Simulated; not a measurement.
# NaTe3As: one candidate structure, part 2 of 4

Where does NaTe3As go from the start given, rhombohedral perovskite type (R-3c, No. 167)?

DFT PBE, scalar-relativistic, plane waves, PAW. Earlier steps stand in the parts before.

## 3. Coarse relaxation

input.yaml: that of step 2 with these lines changed.

```diff
@@ -29 +29,6 @@
   eigenvalues: true
+relax:
+  adjacent_minimum: "off"
+  f_tol: 0.04
+  max_steps: 70
+  cell: { stress_tol: 0.4 }
```

Run with:

```
dft run input.yaml --threads 1 --pin off --max-ram 2560MiB --backend cpu --events-out ev --progress --plain --runs-dir out
```

Standard output:

```text
Warning: RAYON_NUM_THREADS=1 ignored (pool sized by the plan → 1); use --threads N
Engine: dft, aarch64-unknown-linux-gnu
[... 5 set-up lines as earlier in the session ...]
  parameter kappa = 0.804
  parameter beta = 0.06672455060314922
  exchange = pbe_x(kappa = kappa, mu = beta*pi^2/3)
  correlation = pbe_c(beta = beta)
Crystal: 10 atoms, lattice volume = 223.867 Å³
Basis set: ecut = 420 eV, 4369 PW (Γ), exchange–correlation on 96×96×96 points (8 copies of the dense FFT grid, shifted against one another)
Bands: 87, of which v1, the nominal top of the filled ones, is band 72 counted from 1 (71 counted from 0)
Symmetry: 12 space group operations
Space group: R-3c (ITA 167), of the structure as read, at distance tolerance 6.1e-5 Å
k-points: 6 of 27
Non-local potential: Na, projectors of the file, l = 0: 3, l = 1: 2, l = 2: 1
Non-local potential: Te, projectors of the file, l = 0: 2, l = 1: 2, l = 2: 2, l = 3: 2
Non-local potential: As, projectors of the file, l = 0: 2, l = 1: 2, l = 2: 3, l = 3: 1
PAW form: soft (Blöchl's): semilocal exchange-correlation on the pseudo side does not see the compensation charge
PAW one-centre angular grid: Na, 110 points (default); XC on 64 Gauss nodes
PAW one-centre angular grid: Te, 590 points (default); XC on 64 Gauss nodes
PAW one-centre angular grid: As, 590 points (default); XC on 64 Gauss nodes
Initial density: superposition of atomic densities (neutral atoms: chi_scale 0, normalization atom), corrected by the library's trained network
Initial wavefunctions: pseudopotential atomic-orbital guess
Functional: x = pbe(κ = 0.804, μ = 0.2195149727645171), c = pbe(β = 0.06672455060314922)
SCF iter   1: F=—  HF=-54555.932502 eV  |F-HF|=—  |Δ(HF+E_count)|=         —  Δρ=3.56e-3  dr2=2.94e-2  ethr=1.77e-3  ⟨swp⟩=8.0  Hψ=2442  notcnv=0  defer=10
preconditioner: auto → Resta (q_TF=auto, 2.535 Å⁻¹)  ε∞=3.7  [insulator: Δε(μ)=0.106 eV  Ē_g=10.514 eV  σ=0.100 eV  W_gap=0.53  n_scr=58 (ndim 8)  ℏωp=17.2 eV  f_vac=0.000  D(μ)=7.33/eV (n_scr^D=58)  ε∞_Penn≈3.7]
SCF iter   2: F=—  HF=-54555.929069 eV  |F-HF|=—  |Δ(HF+E_count)|=   3.43e-3  Δρ=1.76e-3  dr2=7.42e-3  ethr=2.04e-5  ⟨swp⟩=2.0  Hψ=717  notcnv=0  defer=15
preconditioner: auto → Kerker (q_TF=auto, 2.535 Å⁻¹)  [metal: Δε(μ)=0.089 eV  Ē_g=10.509 eV  σ=0.100 eV  W_gap=0.45  n_scr=58 (ndim 8)  ℏωp=17.2 eV  f_vac=0.000  D(μ)=7.98/eV (n_scr^D=58)]
SCF iter   3: F=—  HF=-54555.928649 eV  |F-HF|=—  |Δ(HF+E_count)|=   4.20e-4  Δρ=4.19e-4  dr2=9.19e-4  ethr=5.16e-6  ⟨swp⟩=2.0  Hψ=681  notcnv=0  defer=15
SCF iter   4: F=—  HF=-54555.928501 eV  |F-HF|=—  |Δ(HF+E_count)|=   1.48e-4  Δρ=2.09e-4  dr2=3.35e-4  ethr=6.38e-7  ⟨swp⟩=2.0  Hψ=898  notcnv=0  defer=15
SCF iter   5: F=—  HF=-54555.928409 eV  |F-HF|=—  |Δ(HF+E_count)|=   9.13e-5  Δρ=1.03e-4  dr2=6.30e-5  ethr=2.33e-7  ⟨swp⟩=2.0  Hψ=826  notcnv=0  defer=15
SCF iter   6: F=—  HF=-54555.928349 eV  |F-HF|=—  |Δ(HF+E_count)|=   6.09e-5  Δρ=4.16e-5  dr2=5.98e-6  ethr=4.38e-8  ⟨swp⟩=2.2  Hψ=637  notcnv=0  defer=15
SCF iter   7: F=—  HF=-54555.928347 eV  |F-HF|=—  |Δ(HF+E_count)|=   1.74e-6  Δρ=1.20e-5  dr2=4.41e-7  ethr=4.15e-9  ⟨swp⟩=2.0  Hψ=878  notcnv=0  defer=15
SCF iter   8: F=-54555.928347 eV  HF=-54555.928347 eV  |F-HF|=3.25e-9  |Δ(HF+E_count)|=   5.38e-8  Δρ=3.74e-6  dr2=3.91e-8  ethr=6.94e-11  ⟨swp⟩=12.0  Hψ=2596  notcnv=0
SCF 1 converged in 8 iterations: F = -54555.928347 eV  dr2 = 3.91e-8
relax step   1: F+E_penalty+E_count = -54555.92834687 eV  Δ(F+E_penalty+E_count) = +0.000e0 eV  max|allowed force component| = 6.065e-1 eV/Å  Δτ_max = 0.0000 Å  P = +34.582 GPa  Ω = 223.867 Å³  (8 SCF iters, dr2 threshold 1.00e-7 eV, accepted)
Crystal: 10 atoms, lattice volume = 258.356 Å³
Basis set: ecut = 420 eV, 5029 PW (Γ), exchange–correlation on 96×96×96 points (8 copies of the dense FFT grid, shifted against one another)
Initial density: handed on by an earlier stage of this run
Initial wavefunctions: those handed on with the density
iter 1 solved again at ethr=4.38e-5 eV; its pass at ethr=3.10e-3 eV (dr2=6.31e-2 eV) is discarded
SCF iter   1: F=—  HF=-54561.288388 eV  |F-HF|=—  |Δ(HF+E_count)|=         —  Δρ=4.21e-3  dr2=6.31e-2  ethr=4.38e-5  ⟨swp⟩=2.8  Hψ=2928  notcnv=0
preconditioner: auto → LDOS  [insulator: Δε(μ)=0.189 eV  Ē_g=9.795 eV  σ=0.100 eV  W_gap=0.78  n_scr=58 (ndim 8)  ℏωp=16.0 eV  f_vac=0.016  D(μ)=3.42/eV (n_scr^D=14)  ε∞_Penn≈3.7  β→1.0]
SCF iter   2: F=—  HF=-54561.278684 eV  |F-HF|=—  |Δ(HF+E_count)|=   9.70e-3  Δρ=2.52e-3  dr2=1.16e-2  ethr=4.38e-5  ⟨swp⟩=2.5  Hψ=1047  notcnv=0
SCF iter   3: F=—  HF=-54561.270862 eV  |F-HF|=—  |Δ(HF+E_count)|=   7.82e-3  Δρ=6.90e-4  dr2=1.02e-3  ethr=8.03e-6  ⟨swp⟩=2.0  Hψ=952  notcnv=0
SCF iter   4: F=—  HF=-54561.270318 eV  |F-HF|=—  |Δ(HF+E_count)|=   5.43e-4  Δρ=1.37e-4  dr2=3.47e-5  ethr=7.09e-7  ⟨swp⟩=2.0  Hψ=951  notcnv=0
SCF iter   5: F=—  HF=-54561.270282 eV  |F-HF|=—  |Δ(HF+E_count)|=   3.60e-5  Δρ=5.49e-5  dr2=7.26e-6  ethr=2.41e-8  ⟨swp⟩=2.0  Hψ=952  notcnv=0
SCF iter   6: F=-54561.270280 eV  HF=-54561.270279 eV  |F-HF|=1.31e-7  |Δ(HF+E_count)|=   2.90e-6  Δρ=9.10e-6  dr2=9.49e-8  ethr=6.94e-10  ⟨swp⟩=5.8  Hψ=2840  notcnv=0
SCF 2 converged in 6 iterations: F = -54561.270280 eV  dr2 = 9.49e-8
relax step   2: F+E_penalty+E_count = -54561.27027958 eV  Δ(F+E_penalty+E_count) = -5.342e0 eV  max|allowed force component| = 4.093e-1 eV/Å  Δτ_max = 0.0227 Å  P = +16.301 GPa  Ω = 258.356 Å³  energy of the carried Pulay correction = -6.435e-3 eV  (6 SCF iters, dr2 threshold 1.00e-6 eV, accepted)
Crystal: 10 atoms, lattice volume = 295.422 Å³
Basis set: ecut = 420 eV, 5793 PW (Γ), exchange–correlation on 96×96×96 points (8 copies of the dense FFT grid, shifted against one another)
iter 1 solved again at ethr=3.19e-5 eV; its pass at ethr=3.10e-3 eV (dr2=4.60e-2 eV) is discarded
SCF iter   1: F=—  HF=-54563.819116 eV  |F-HF|=—  |Δ(HF+E_count)|=         —  Δρ=3.34e-3  dr2=4.58e-2  ethr=3.19e-5  ⟨swp⟩=2.7  Hψ=3345  notcnv=0
preconditioner: auto → LDOS  [insulator: Δε(μ)=0.288 eV  Ē_g=9.125 eV  σ=0.100 eV  W_gap=0.85  n_scr=64 (ndim 8)  ℏωp=15.0 eV  f_vac=0.053  D(μ)=3.66/eV (n_scr^D=14)  ε∞_Penn≈3.7  β→1.0]
SCF iter   2: F=—  HF=-54563.811267 eV  |F-HF|=—  |Δ(HF+E_count)|=   7.85e-3  Δρ=2.25e-3  dr2=1.08e-2  ethr=3.18e-5  ⟨swp⟩=2.2  Hψ=1046  notcnv=0
SCF iter   3: F=—  HF=-54563.804247 eV  |F-HF|=—  |Δ(HF+E_count)|=   7.02e-3  Δρ=4.97e-4  dr2=5.90e-4  ethr=7.53e-6  ⟨swp⟩=2.0  Hψ=952  notcnv=0
SCF iter   4: F=—  HF=-54563.803958 eV  |F-HF|=—  |Δ(HF+E_count)|=   2.88e-4  Δρ=1.10e-4  dr2=3.44e-5  ethr=4.09e-7  ⟨swp⟩=2.0  Hψ=952  notcnv=0
SCF iter   5: F=—  HF=-54563.803961 eV  |F-HF|=—  |Δ(HF+E_count)|=   2.81e-6  Δρ=4.62e-5  dr2=5.39e-6  ethr=2.39e-8  ⟨swp⟩=2.0  Hψ=950  notcnv=0
SCF iter   6: F=-54563.803960 eV  HF=-54563.803960 eV  |F-HF|=6.81e-8  |Δ(HF+E_count)|=   1.02e-6  Δρ=8.26e-6  dr2=1.58e-7  ethr=6.94e-10  ⟨swp⟩=7.8  Hψ=2577  notcnv=0
SCF 3 converged in 6 iterations: F = -54563.803960 eV  dr2 = 1.58e-7
relax step   3: F+E_penalty+E_count = -54563.80396019 eV  Δ(F+E_penalty+E_count) = -2.534e0 eV  max|allowed force component| = 2.632e-1 eV/Å  Δτ_max = 0.0655 Å  P = +5.520 GPa  Ω = 295.422 Å³  energy of the carried Pulay correction = -1.241e-2 eV  (6 SCF iters, dr2 threshold 1.00e-6 eV, accepted)
[... from here on, the SCF cycles and remarks between the steps are left out ...]
relax step   4: F+E_penalty+E_count = -54564.40584650 eV  Δ(F+E_penalty+E_count) = -6.019e-1 eV  max|allowed force component| = 1.806e-1 eV/Å  Δτ_max = 0.0883 Å  P = +0.925 GPa  Ω = 319.509 Å³  energy of the carried Pulay correction = -1.586e-2 eV  (6 SCF iters, dr2 threshold 1.00e-6 eV, accepted)
relax step   5: F+E_penalty+E_count = -54564.51483167 eV  Δ(F+E_penalty+E_count) = -1.090e-1 eV  max|allowed force component| = 1.472e-1 eV/Å  Δτ_max = 0.0845 Å  P = -0.648 GPa  Ω = 327.612 Å³  energy of the carried Pulay correction = -1.695e-2 eV  (6 SCF iters, dr2 threshold 1.00e-6 eV, accepted)
relax step   6: F+E_penalty+E_count = -54564.84870041 eV  Δ(F+E_penalty+E_count) = -3.339e-1 eV  max|allowed force component| = 9.829e-2 eV/Å  Δτ_max = 0.1832 Å  P = -2.539 GPa  Ω = 332.047 Å³  energy of the carried Pulay correction = -1.754e-2 eV  (6 SCF iters, dr2 threshold 1.00e-6 eV, accepted)
relax step   7: F+E_penalty+E_count = -54565.14944785 eV  Δ(F+E_penalty+E_count) = -3.007e-1 eV  max|allowed force component| = 5.659e-3 eV/Å  Δτ_max = 0.0750 Å  P = -2.752 GPa  Ω = 324.241 Å³  energy of the carried Pulay correction = -1.650e-2 eV  (6 SCF iters, dr2 threshold 1.00e-6 eV, accepted)
relax step   8: F+E_penalty+E_count = -54565.41995375 eV  Δ(F+E_penalty+E_count) = -2.705e-1 eV  max|allowed force component| = 7.568e-2 eV/Å  Δτ_max = 0.0009 Å  P = -0.917 GPa  Ω = 306.883 Å³  energy of the carried Pulay correction = -1.409e-2 eV  (6 SCF iters, dr2 threshold 1.00e-6 eV, accepted)
relax step   9: F+E_penalty+E_count = -54565.52916378 eV  Δ(F+E_penalty+E_count) = -1.092e-1 eV  max|allowed force component| = 2.846e-2 eV/Å  Δτ_max = 0.0626 Å  P = -0.038 GPa  Ω = 294.161 Å³  energy of the carried Pulay correction = -1.222e-2 eV  (6 SCF iters, dr2 threshold 1.00e-6 eV, accepted)
relax step  10: F+E_penalty+E_count = -54565.75567783 eV  Δ(F+E_penalty+E_count) = -2.265e-1 eV  max|allowed force component| = 2.527e-2 eV/Å  Δτ_max = 0.0000 Å  P = +1.322 GPa  Ω = 294.161 Å³  stress off target by 2.02e0 GPa  SCF on the basis re-selected at this cell (its energy is not comparable with the rows above)  (7 SCF iters)
relax step  11: F+E_penalty+E_count = -54565.86204119 eV  Δ(F+E_penalty+E_count) = -1.064e-1 eV  max|allowed force component| = 2.202e-2 eV/Å  Δτ_max = 0.0304 Å  P = +0.749 GPa  Ω = 294.018 Å³  energy of the carried Pulay correction = -3.280e-7 eV  (6 SCF iters, dr2 threshold 1.00e-6 eV, accepted)
relax step  12: F+E_penalty+E_count = -54565.94452911 eV  Δ(F+E_penalty+E_count) = -8.249e-2 eV  max|allowed force component| = 9.636e-3 eV/Å  Δτ_max = 0.0103 Å  P = +0.232 GPa  Ω = 293.151 Å³  energy of the carried Pulay correction = +8.040e-5 eV  (6 SCF iters, dr2 threshold 1.00e-6 eV, accepted)
iter 1 solved again at ethr=3.55e-7 eV; its pass at ethr=3.10e-3 eV (dr2=5.11e-4 eV) is discarded
SCF iter   1: F=—  HF=-54565.939957 eV  |F-HF|=—  |Δ(HF+E_count)|=         —  Δρ=3.38e-4  dr2=8.92e-6  ethr=3.55e-7  ⟨swp⟩=3.2  Hψ=3286  notcnv=0
preconditioner: auto → Resta (q_TF=auto, 2.423 Å⁻¹)  ε∞=4.1  [insulator: Δε(μ)=0.149 eV  Ē_g=8.596 eV  σ=0.100 eV  W_gap=0.69  n_scr=68 (ndim 8)  ℏωp=15.0 eV  f_vac=0.000  D(μ)=5.16/eV (n_scr^D=26)  ε∞_Penn≈4.1]
SCF iter   2: F=—  HF=-54565.943581 eV  |F-HF|=—  |Δ(HF+E_count)|=   3.62e-3  Δρ=1.71e-4  dr2=2.47e-6  ethr=6.19e-9  ⟨swp⟩=2.0  Hψ=957  notcnv=0
SCF iter   3: F=—  HF=-54565.944840 eV  |F-HF|=—  |Δ(HF+E_count)|=   1.26e-3  Δρ=7.84e-6  dr2=9.31e-8  ethr=1.71e-9  ⟨swp⟩=2.0  Hψ=958  notcnv=0
SCF iter   4: F=—  HF=-54565.944842 eV  |F-HF|=—  |Δ(HF+E_count)|=   1.88e-6  Δρ=2.08e-6  dr2=2.30e-8  ethr=6.47e-11  ⟨swp⟩=2.0  Hψ=762  notcnv=0
iter 5 did not close the SCF: its close was put off for the readings that it lacked (scf_convergence_deferred on its scf_iter line)
SCF iter   5: F=-54565.944842 eV  HF=-54565.944842 eV  |F-HF|=1.65e-9  |Δ(HF+E_count)|=   3.59e-8  Δρ=7.16e-7  dr2=2.19e-9  ethr=1.60e-11  ⟨swp⟩=2.0  Hψ=764  notcnv=0
SCF iter   6: F=-54565.944842 eV  HF=-54565.944842 eV  |F-HF|=4.95e-10  |Δ(HF+E_count)|=  5.60e-10  Δρ=3.01e-7  dr2=2.30e-10  ethr=1.52e-12  ⟨swp⟩=3.0  Hψ=1855  notcnv=0
SCF 13 converged in 6 iterations: F = -54565.944842 eV  dr2 = 2.30e-10
relax step  13: F+E_penalty+E_count = -54565.94484181 eV  Δ(F+E_penalty+E_count) = -3.127e-4 eV  max|allowed force component| = 9.742e-3 eV/Å  Δτ_max = 0.0000 Å  P = +0.229 GPa  Ω = 293.151 Å³  stress off target by 3.05e-1 GPa  SCF on the basis re-selected at this cell (its energy is not comparable with the rows above)  (6 SCF iters)
basis re-selected at this cell: Δ(F+E_penalty+E_count) = -3.127e-4 eV, ΔP = -0.003 GPa vs the last step (what re-selecting the basis moved, of the pressure what is left beyond the Pulay correction that the steps carried, after the strain that the cell walked since its last selection, with what the two solves' SCF thresholds leave and, on support functions, any second-order correction that the steps lacked; it is no measure of the basis error at this ecutwfc). This SCF's stress stands 3.05e-1 GPa from its target on what of the cell is left free (relax.cell.stress_tol is 4.00e-1 GPa) and its largest allowed force component is 9.74e-3 eV/Å (relax.f_tol is 4.00e-2 eV/Å): within both
SCF converged after 6 iterations
Free energy (F): -54565.944842 eV
Harris-Foulkes:  -54565.944842 eV  (|F-HF|=4.95e-10)
Internal energy: -54565.919048 eV  (E = F + TS)
E sigma→0 (E₀):  -54565.931945 eV
Entropy (-TS):   -0.025794 eV (-2.579 meV/atom)
Fermi energy:    7.797465 eV
--- Per-component energies (eV) ---
  E_band       = -2536.872092
  E_kinetic    = 1525.640439
  E_local      = -14054.551854  (includes V_loc(G=0)·N_el)
  E_nonlocal   = -2973.916471
  E_hartree    = 7868.972880
  E_xc         = -980.523378
  E_vxc        = -881.042225  (∫ρ·V_xc dr)
  E_paw        = -32167.696552  (= ΣΔE_a)
  E_vpaw       = -1890.947673  (= ΣTr[D̂ρ^β])
  E_aug_tail   = -0.001112  (compensation charges beyond the density's cutoff)
  E_ewald      = -13783.843000
  E_smearing   = -0.025794  (= −TS)
  E_closure    = -0.000000  (closes the sum)
  Σ components = -54565.944842   (vs F -54565.944842, Δ=0.00e0)
--- Forces (eV/Å), atoms counted from 1 ---
  atom   1  Na    -0.00000000     0.00000000     0.00000000
  atom   2  Na     0.00000000    -0.00000000    -0.00000000
  atom   3  Te     0.00974208    -0.00000000     0.00000000
  atom   4  Te    -0.00487104    -0.00843689     0.00000000
  atom   5  Te    -0.00974208     0.00000000    -0.00000000
  atom   6  Te     0.00487104    -0.00843689     0.00000000
  atom   7  Te     0.00487104     0.00843689    -0.00000000
  atom   8  Te    -0.00487104     0.00843689    -0.00000000
  atom   9  As     0.00000000     0.00000000    -0.00000000
  atom  10  As     0.00000000     0.00000000    -0.00000000
  max |Σ_I F_I| component: 2.60e-18 eV/Å
--- Stress (GPa, compression-positive) ---
        0.304777      -0.000000       0.000000
       -0.000000       0.304777      -0.000000
        0.000000      -0.000000       0.078563
  P = ⅓ Tr σ = 0.2294 GPa (2.294 kbar)
--- Band table (eV; the first three rows and the last of 6) ---
  k-point 0: bands = ["-44.2795", "-44.2795", "-28.8980", "-28.8980", "-28.8957", "-28.8947", "-28.8947", "-28.8941", "-28.8853", "-28.8835", "-28.8835", "-28.8758", "-28.8758", "-28.8730", "-28.8236", "-28.8225", "-28.8225", "-28.8222", "-28.8222", "-28.8222", "-28.7620", "-28.7620", "-28.7610", "-28.7579", "-28.7579", "-28.7565", "-28.7541", "-28.7535", "-28.7535", "-28.7533", "-28.7522", "-28.7522", "-28.2729", "-28.2729", "-28.2705", "-28.2705", "-28.2415", "-28.2415", "-28.2403", "-28.2403", "-28.2332", "-28.2325", "-16.2032", "-16.2030", "-16.1930", "-16.1930", "-16.1926", "-16.1926", "-5.3721", "-3.5367", "-3.3046", "-3.3046", "-2.3625", "-2.3625", "-1.8466", "-0.7551", "2.4219", "2.4219", "3.8783", "4.0770", "4.0770", "4.4256", "5.2479", "5.9104", "5.9104", "5.9250", "5.9250", "7.0915", "7.0915", "7.5256", "7.7028", "7.8785", "8.5072", "8.5072", "8.8029", "9.9564", "9.9564", "10.8717", "11.0070", "11.0460", "12.0334", "12.0334", "12.9098", "12.9098", "14.2965", "14.2965", "14.6150"]
  k-point 1: bands = ["-44.2795", "-44.2795", "-28.8974", "-28.8974", "-28.8958", "-28.8956", "-28.8953", "-28.8952", "-28.8842", "-28.8835", "-28.8814", "-28.8776", "-28.8751", "-28.8736", "-28.8233", "-28.8228", "-28.8224", "-28.8223", "-28.8222", "-28.8222", "-28.7617", "-28.7614", "-28.7606", "-28.7589", "-28.7577", "-28.7568", "-28.7539", "-28.7536", "-28.7534", "-28.7532", "-28.7526", "-28.7526", "-28.2723", "-28.2723", "-28.2711", "-28.2711", "-28.2412", "-28.2412", "-28.2406", "-28.2406", "-28.2331", "-28.2327", "-16.2032", "-16.2031", "-16.1929", "-16.1929", "-16.1927", "-16.1927", "-5.1109", "-4.3968", "-3.1157", "-2.6695", "-2.4524", "-2.2898", "-1.8896", "-1.2849", "2.9832", "3.1529", "3.6470", "4.2052", "4.4992", "4.5494", "5.0025", "5.2484", "5.6060", "5.9176", "5.9493", "6.1954", "6.5975", "7.7062", "7.9531", "8.1788", "8.5978", "8.7456", "9.3343", "9.8559", "10.3069", "10.6341", "10.9143", "11.1783", "11.2637", "11.6707", "12.9885", "13.2314", "13.2539", "13.9635", "14.3081"]
  k-point 2: bands = ["-44.2795", "-44.2795", "-28.8977", "-28.8972", "-28.8967", "-28.8963", "-28.8953", "-28.8947", "-28.8837", "-28.8823", "-28.8800", "-28.8779", "-28.8758", "-28.8744", "-28.8232", "-28.8227", "-28.8225", "-28.8223", "-28.8222", "-28.8221", "-28.7612", "-28.7607", "-28.7607", "-28.7584", "-28.7579", "-28.7575", "-28.7540", "-28.7536", "-28.7534", "-28.7534", "-28.7531", "-28.7527", "-28.2726", "-28.2719", "-28.2714", "-28.2707", "-28.2414", "-28.2410", "-28.2408", "-28.2403", "-28.2330", "-28.2327", "-16.2032", "-16.2031", "-16.1931", "-16.1929", "-16.1927", "-16.1925", "-5.0289", "-4.2000", "-3.4694", "-2.9805", "-2.6106", "-2.2795", "-1.6066", "-1.0093", "2.5383", "3.4715", "3.8393", "4.1161", "4.1332", "4.9204", "5.1616", "5.4640", "6.0598", "6.1806", "6.3060", "6.9635", "7.0395", "7.2383", "7.3213", "7.6171", "7.6446", "8.3458", "8.3846", "9.7211", "9.9530", "10.7972", "11.0586", "11.4812", "11.8093", "11.9908", "12.7761", "13.1750", "13.4129", "13.5864", "13.8331"]
  k-point 5: bands = ["-44.2795", "-44.2795", "-28.8975", "-28.8971", "-28.8970", "-28.8962", "-28.8958", "-28.8954", "-28.8825", "-28.8815", "-28.8790", "-28.8776", "-28.8764", "-28.8758", "-28.8229", "-28.8229", "-28.8224", "-28.8224", "-28.8222", "-28.8222", "-28.7606", "-28.7604", "-28.7597", "-28.7587", "-28.7587", "-28.7574", "-28.7541", "-28.7538", "-28.7537", "-28.7534", "-28.7531", "-28.7529", "-28.2720", "-28.2720", "-28.2713", "-28.2713", "-28.2411", "-28.2411", "-28.2407", "-28.2406", "-28.2329", "-28.2328", "-16.2032", "-16.2031", "-16.1930", "-16.1930", "-16.1926", "-16.1926", "-4.6473", "-4.6169", "-3.2812", "-3.1761", "-2.6217", "-2.4679", "-1.3032", "-1.2862", "3.1702", "3.2853", "4.0991", "4.2732", "4.4645", "4.8590", "5.1409", "5.8210", "5.8726", "6.1153", "6.3477", "6.5394", "6.5909", "7.0443", "7.1400", "7.6322", "7.6445", "7.8695", "8.7070", "9.7672", "9.7917", "10.7752", "11.0047", "11.3057", "11.8436", "12.0270", "12.7275", "13.4167", "13.4169", "13.8066", "14.1510"]
--- Relaxed structure (11 steps of the walk, 11 accepted, 2 SCFs on fresh bases) ---
  F+E_penalty+E_count = -54565.94484181 eV   max|allowed force component| = 9.742e-3 eV/Å   (the final SCF, on the basis selected at the relaxed cell)
  cell:  # Å, volume = 293.1505 Å³
    - [4.24215776545543, 2.4492109278305545, 4.70247409409485]
    - [-4.24215776545543, 2.4492109278305545, 4.70247409409485]
    - [1.2923528000572473e-32, -4.898421855661108, 4.70247409409485]
  atoms:
    - { symbol: Na, position: [0.7499999999999999, 0.7499999999999999, 0.7500000000000001] }
    - { symbol: Na, position: [0.24999999999999997, 0.24999999999999997, 0.25] }
    - { symbol: Te, position: [0.13662272818040838, 0.36337727181959145, 0.75] }
    - { symbol: Te, position: [0.3633772718195915, 0.75, 0.1366227281804085] }
    - { symbol: Te, position: [0.8633772718195915, 0.6366227281804084, 0.25000000000000006] }
    - { symbol: Te, position: [0.24999999999999983, 0.8633772718195916, 0.6366227281804085] }
    - { symbol: Te, position: [0.6366227281804084, 0.2499999999999999, 0.8633772718195916] }
    - { symbol: Te, position: [0.75, 0.13662272818040827, 0.36337727181959156] }
    - { symbol: As, position: [0.49999999999999994, 0.49999999999999994, 0.5] }
    - { symbol: As, position: [5.716806261226912e-19, -1.458228519078223e-18, 8.865478929555325e-19] }
```

Wall time 2.4 min (1 thread of Arm Neoverse V1, shared host); peak memory 0.59 GiB.

Step by step:

| step | energy from step 1 (eV/cell) | largest force component (eV/Å) | pressure (GPa) | volume (Å³) |
| --- | --- | --- | --- | --- |
| 1 | 0.0000 | 0.6065 | 34.58 | 223.87 |
| 2 | -5.3419 | 0.4093 | 16.30 | 258.36 |
| 3 | -7.8756 | 0.2632 | 5.52 | 295.42 |
| 4 | -8.4775 | 0.1806 | 0.92 | 319.51 |
| 5 | -8.5865 | 0.1472 | -0.65 | 327.61 |
| 6 | -8.9204 | 0.0983 | -2.54 | 332.05 |
| 7 | -9.2211 | 0.0057 | -2.75 | 324.24 |
| 8 | -9.4916 | 0.0757 | -0.92 | 306.88 |
| 9 | -9.6008 | 0.0285 | -0.04 | 294.16 |
| 10 | -9.8273 | 0.0253 | 1.32 | 294.16 |
| 11 | -9.9337 | 0.0220 | 0.75 | 294.02 |
| 12 | -10.0162 | 0.0096 | 0.23 | 293.15 |
| 13 | -10.0165 | 0.0097 | 0.23 | 293.15 |

Step 1 is the start. Steps 10, 13 each repeat the geometry before them on a plane-wave basis chosen anew, so the energy can jump there without any move.

Lengths and angles in the start's conventional setting:

|  | before | after | change |
| --- | --- | --- | --- |
| a (Å) | 6.821 | 8.484 | +24.4 % |
| b (Å) | 6.821 | 8.484 | +24.4 % |
| c (Å) | 16.670 | 14.107 | -15.4 % |
| volume (Å³/atom) | 22.39 | 29.32 | +30.9 % |
| shortest distance (Å) | 2.416 | 2.882 | +19.3 % |
| space group (0.01 Å) | R-3c | R-3c | same |

The run keeps the 12 symmetry operations of the start, so it could not have lowered the symmetry.

(Part 2 of 4 ends here.)
